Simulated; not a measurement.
From input file to script: F2H2OSSi, SMILES O[Si](F)(F)S.

```yaml
crystal:
  periodic: [false, false, false]
  atoms:
    - { symbol: O, position_ang: [-1.1657, 0.2757, 0.6536] }
    - { symbol: Si, position_ang: [0.1732, -0.3729, 0.082] }
    - { symbol: F, position_ang: [0.7626, -1.2535, 1.2448] }
    - { symbol: F, position_ang: [-0.1246, -1.2876, -1.1647] }
    - { symbol: S, position_ang: [1.5166, 1.1541, -0.5299] }
    - { symbol: H, position_ang: [-1.8088, -0.2966, 1.0677] }
    - { symbol: H, position_ang: [0.7079, 1.7128, -1.3991] }
basis:
  gaussian: { orbitals: "6-31G*" }
hamiltonian:
  xc: lc_wpbe
output:
  forces: true
```

Launched from the shell:
```console
$ dft run input.yaml --threads 1 --pin off --max-ram 4096MiB --backend cpu --events-out ev --progress --plain --runs-dir out
Engine: dft, aarch64-unknown-linux-gnu
Functional definition: LC-wPBE
  parameter omega = 0.4/bohr
  exchange = pbe_x_sr(omega) + exact_x_lr(omega)
  correlation = pbe_c
895 factors; their error is unknown
296 factors; integrals over basis functions are off by at most 1.1e-5 eV
mean field evaluation 1: about -26215.8472 eV, gradient 5.4e1 eV
mean field evaluation 2: about -26216.6786 eV, gradient 5.3e1 eV
mean field evaluation 4: about -26220.7927 eV, gradient 7.0e-1 eV
mean field evaluation 8: about -26220.7233 eV, gradient 1.4e-1 eV
mean field evaluation 16: about -26220.7234 eV, gradient 1.8e-5 eV
mean field -26220.72336410 eV, -963.5938105859 hartree, gradient 1.8e-5 eV, S^2 0.000000; 0 other end points of the search recorded, 0 dependent functions left out
the calculation of the forces begins
reference -26220.72336410 eV, -963.5938105861 hartree; 29, 29 occupied and 58, 58 virtual orbitals, 895 factors
Total energy: -26220.72336410 eV, -963.5938105861 hartree
Atom 0 at    -1.165700     0.275700     0.653600 Å, force    -0.957140     0.907095     0.062954 eV/Å
Atom 1 at     0.173200    -0.372900     0.082000 Å, force     0.924612     1.015568    -0.451045 eV/Å
Atom 2 at     0.762600    -1.253500     1.244800 Å, force     0.719732    -0.579716     0.316763 eV/Å
Atom 3 at    -0.124600    -1.287600    -1.164700 Å, force    -0.161319    -0.666272    -0.502364 eV/Å
Atom 4 at     1.516600     1.154100    -0.529900 Å, force     0.426514    -0.700743     0.880684 eV/Å
Atom 5 at    -1.808800    -0.296600     1.067700 Å, force    -0.364897    -0.229405     0.210821 eV/Å
Atom 6 at     0.707900     1.712800    -1.399100 Å, force    -0.587501     0.253472    -0.517814 eV/Å
Dipole moment:    -0.448439    -0.053051     0.023885 e Å
```

Script `f2h2ossi_energy.py`:
```python
from dataclasses import dataclass

import dft as az
import numpy as np
import pandas as pd


@dataclass(frozen=True)
class RunConfig:
    basis: str = "6-31G*"
    functional: str = "lc_wpbe"


opts = RunConfig()

f2h2ossi = (
    az.Crystal.molecule()
    .atom("O", (-1.1657, 0.2757, 0.6536))
    .atom("Si", (0.1732, -0.3729, 0.082))
    .atom("F", (0.7626, -1.2535, 1.2448))
    .atom("F", (-0.1246, -1.2876, -1.1647))
    .atom("S", (1.5166, 1.1541, -0.5299))
    .atom("H", (-1.8088, -0.2966, 1.0677))
    .atom("H", (0.7079, 1.7128, -1.3991))
)

job = (
    f2h2ossi.calculation()
    .basis(gaussian=opts.basis)
    .functional(opts.functional)
    .forces()
)
out = job.run(threads=1)
r = out.report

print("reference energy %16.6f eV" % r["reference_energy_ev"])
print("total energy     %16.6f eV" % r["free_energy_ev"])
print("occupied (up, down):", r["n_occupied"], " virtual:", r["n_virtual"], " frozen:", r["n_frozen"])

field = r["mean_field"]
print("<S^2> =", round(abs(field["state"]["spin_squared"]), 4), " relativity:", field["relativity"])
print("passes:", field["passes"])
if "symmetry" in field:
    print("occupied orbitals by irrep:", field["symmetry"]["occupied"])

symbols = [site.symbol for site in f2h2ossi.cartesian_sites]
print("forces (eV/A)")
for symbol, f in zip(symbols, r["forces_ev_ang"]):
    print(f"  {symbol:2s} {f[0]:9.4f} {f[1]:9.4f} {f[2]:9.4f}")

charges = r["charge_distribution"]
table = pd.DataFrame({"atom": symbols, "mulliken": charges["mulliken_charges_e"], "lowdin": charges["lowdin_charges_e"]})
print(table.round(3).to_string())
print("dipole (e A):", np.round(charges["dipole_moment_e_ang"], 4) + 0.0)
```

Running `python f2h2ossi_energy.py` prints:
```text
reference energy    -26220.723364 eV
total energy        -26220.723364 eV
occupied (up, down): [29, 29]  virtual: [58, 58]  frozen: 0
<S^2> = 0.0  relativity: none
passes: {'evaluations': 15, 'products': 13}
occupied orbitals by irrep: [{'A': 29}, {'A': 29}]
forces (eV/A)
  O    -0.9571    0.9071    0.0630
  Si    0.9246    1.0156   -0.4510
  F     0.7197   -0.5797    0.3168
  F    -0.1613   -0.6663   -0.5024
  S     0.4265   -0.7007    0.8807
  H    -0.3649   -0.2294    0.2108
  H    -0.5875    0.2535   -0.5178
  atom  mulliken  lowdin
0    O    -0.648  -0.302
1   Si     1.033   0.029
2    F    -0.328  -0.054
3    F    -0.324  -0.058
4    S    -0.327  -0.046
5    H     0.450   0.322
6    H     0.144   0.108
dipole (e A): [-0.4484 -0.0531  0.0239]
```

Reading the output:
- Total energies depend on the basis set; only differences at equal settings carry meaning.
- The geometry is a force-field or estimated start, not a minimum of this method, and the basis set is short of its limit.
- The Löwdin charges here are taken after orthogonalising the functions within each atom; they differ from plain Löwdin charges, and their signs can be unphysical.
- Wall time of the script: 6.6 s on 1 thread of Arm Neoverse N1, with other jobs on the host, peak memory 0.25 GiB.

(Lines on the test bed's own set-up are left out of the output.)
